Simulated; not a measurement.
# C2H8OSi: trial inputs and their diagnosis

3 inputs were typed for C2H8OSi. Each is run as it stands; the log then has to tell whether the result can be used.

Computed with an electronic-structure code, Gaussian basis. Level: the settings change from run to run.

## (1) The molecule

The structure was relaxed beforehand with PBE0-D4 in a triple-zeta def2 set.

12 atoms, charge 0, spin multiplicity 1.

Atoms are counted from 1 here; the program's logs count them from 0.

Bond lengths: C1–O2 1.406 Å, C1–H5 1.092 Å, C1–H6 1.097 Å, C1–H7 1.096 Å, O2–Si3 1.646 Å, Si3–C4 1.864 Å, Si3–H8 1.494 Å, Si3–H9 1.483 Å, C4–H10 1.093 Å, C4–H11 1.094 Å, C4–H12 1.093 Å. Angles: O2–C1–H5 108.4°, O2–C1–H6 111.7°, O2–C1–H7 111.6°, H5–C1–H6 108.3°, H5–C1–H7 108.2°, H6–C1–H7 108.4°, C1–O2–Si3 122.9°, O2–Si3–C4 112.5°, O2–Si3–H8 109.3°, O2–Si3–H9 105.4°, C4–Si3–H8 108.9°, C4–Si3–H9 110.9°, H8–Si3–H9 109.8°, Si3–C4–H10 111.6°, Si3–C4–H11 110.0°, Si3–C4–H12 111.1°, H10–C4–H11 107.6°, H10–C4–H12 108.3° and more.

As a file:

```
atom    x (Å)    y (Å)    z (Å)
  C1   0.0909   1.5995  -1.0107
  O2   0.7153   0.3403  -1.0463
 Si3   0.8131  -0.6473   0.2669
  C4  -0.8542  -1.2770   0.8134
  H5   0.3065   2.1180  -1.9468
  H6   0.4644   2.2144  -0.1822
  H7  -0.9972   1.5081  -0.9115
  H8   1.4431   0.0964   1.3985
  H9   1.6917  -1.7679  -0.1488
 H10  -1.5088  -0.4600   1.1272
 H11  -0.7373  -1.9538   1.6647
 H12  -1.3505  -1.8257   0.0095
```

## (2) Try 1

in.yaml

```yaml
crystal:
  periodic: [false, false, false]
  atoms:
    - {symbol: C, position_ang: [0.090913, 1.599502, -1.010710]}
    - {symbol: O, position_ang: [0.715314, 0.340310, -1.046324]}
    - {symbol: Si, position_ang: [0.813079, -0.647301, 0.266875]}
    - {symbol: C, position_ang: [-0.854178, -1.277028, 0.813411]}
    - {symbol: H, position_ang: [0.306486, 2.118040, -1.946783]}
    - {symbol: H, position_ang: [0.464358, 2.214361, -0.182192]}
    - {symbol: H, position_ang: [-0.997171, 1.508076, -0.911535]}
    - {symbol: H, position_ang: [1.443101, 0.096371, 1.398528]}
    - {symbol: H, position_ang: [1.691660, -1.767902, -0.148769]}
    - {symbol: H, position_ang: [-1.508818, -0.460020, 1.127203]}
    - {symbol: H, position_ang: [-0.737347, -1.953775, 1.664729]}
    - {symbol: H, position_ang: [-1.350495, -1.825736, 0.009468]}
basis:
  gaussian: {orbitals: def2-TZVPPP}
hamiltonian: {xc: {name: HF}}
correlation: {method: ccsd, electrons: outside_noble_gas}
```

Launch:

```console
dft run in.yaml --threads 4 --pin off --events-out ev --progress --plain --max-ram 10444MiB
```

Output:

```text
Error: <dir> can't be read: No such file or directory (os error 2)
```

Run time: 0.05 s. Hardware: 4 threads of Arm Neoverse V2, shared host.

What is wrong: The program refused the input before any cycle. The line that matters: «<dir> can't be read: No such file or directory (os error 2)» The program finds no basis under the name given. Remedy: name a listed orbital basis.

## (3) Try 2

in.yaml

```yaml
crystal:
  periodic: [true, true, true]
  atoms:
    - {symbol: C, position_ang: [0.090913, 1.599502, -1.010710]}
    - {symbol: O, position_ang: [0.715314, 0.340310, -1.046324]}
    - {symbol: Si, position_ang: [0.813079, -0.647301, 0.266875]}
    - {symbol: C, position_ang: [-0.854178, -1.277028, 0.813411]}
    - {symbol: H, position_ang: [0.306486, 2.118040, -1.946783]}
    - {symbol: H, position_ang: [0.464358, 2.214361, -0.182192]}
    - {symbol: H, position_ang: [-0.997171, 1.508076, -0.911535]}
    - {symbol: H, position_ang: [1.443101, 0.096371, 1.398528]}
    - {symbol: H, position_ang: [1.691660, -1.767902, -0.148769]}
    - {symbol: H, position_ang: [-1.508818, -0.460020, 1.127203]}
    - {symbol: H, position_ang: [-0.737347, -1.953775, 1.664729]}
    - {symbol: H, position_ang: [-1.350495, -1.825736, 0.009468]}
basis:
  gaussian: {orbitals: aug-pcseg-2, nuclear_model: gaussian}
hamiltonian: {xc: {name: wB97X}, pseudopotentials: {relativity: scalar}}
output: {forces: true}
```

Launched as before.

Output:

```text
Error: YAML parse error: error: line 2 column 3: crystal: missing field `lattice` (a structure is typed as `lattice` and `atoms`, a molecule's as `atoms` in Å alone, or read from a run's directory, `checkpoint`)
 --> <input>:2:3
  |
1 | crystal:
2 |   periodic: [true, true, true]
  |   ^ crystal: missing field `lattice` (a structure is typed as `lattice` and `atoms`, a molecule's as `atoms` in Å alone, or read from a run's directory, `checkpoint`)
3 |   atoms:
4 |     - {symbol: C, position_ang: [0.090913, 1.599502, -1.010710]}
  |
```

Run time: 0.05 s. Hardware: 4 threads of Arm Neoverse V2, shared host.

What is wrong: Refused before any calculation. The molecule is marked periodic without a cell. To mend it, set periodic to false, or give a lattice.

## (4) Try 3

in.yaml

```yaml
crystal:
  periodic: [false, false, false]
  atoms:
    - {symbol: C, position_ang: [0.090913, 1.599502, -1.010710]}
    - {symbol: O, position_ang: [0.715314, 0.340310, -1.046324]}
    - {symbol: Si, position_ang: [0.813079, -0.647301, 0.266875]}
    - {symbol: C, position_ang: [-0.854178, -1.277028, 0.813411]}
    - {symbol: H, position_ang: [0.306486, 2.118040, -1.946783]}
    - {symbol: H, position_ang: [0.464358, 2.214361, -0.182192]}
    - {symbol: H, position_ang: [-0.997171, 1.508076, -0.911535]}
    - {symbol: H, position_ang: [1.443101, 0.096371, 1.398528]}
    - {symbol: H, position_ang: [1.691660, -1.767902, -0.148769]}
    - {symbol: H, position_ang: [-1.508818, -0.460020, 1.127203]}
    - {symbol: H, position_ang: [-0.737347, -1.953775, 1.664729]}
    - {symbol: H, position_ang: [-1.350495, -1.825736, 0.009468]}
basis:
  gaussian: {orbitals: x2c-TZVPPall}
magnetization: {spin_polarized: true, initial_magnetization: 1}
hamiltonian: {xc: {name: r2SCAN0}, dispersion: d3bjatm}
accuracy: high
```

Same command.

Output:

```text
Error: a molecule whose nuclei and cores have a total charge of 42 cannot have a net charge of 0 together with 1 unpaired electrons
```

It took 0.05 s on 4 threads of Arm Neoverse V2, shared host.

What is wrong: The program refused the input. The number of unpaired electrons doesn't fit the electron count. Cure: make charge and initial_magnetization agree: an even electron count takes an even number of unpaired electrons.

## (5) How the tries ended

```
try                 level    ended                                                            cause    time
  1      CCSD/def2-TZVPPP  refused                  the program finds no basis under the name given  0.05 s
  2     wB97X/aug-pcseg-2  refused                   the molecule is marked periodic without a cell  0.05 s
  3  r2SCAN0/x2c-TZVPPall  refused  the number of unpaired electrons doesn't fit the electron count  0.05 s
```

3 refused. A refusal costs next to no computing time.
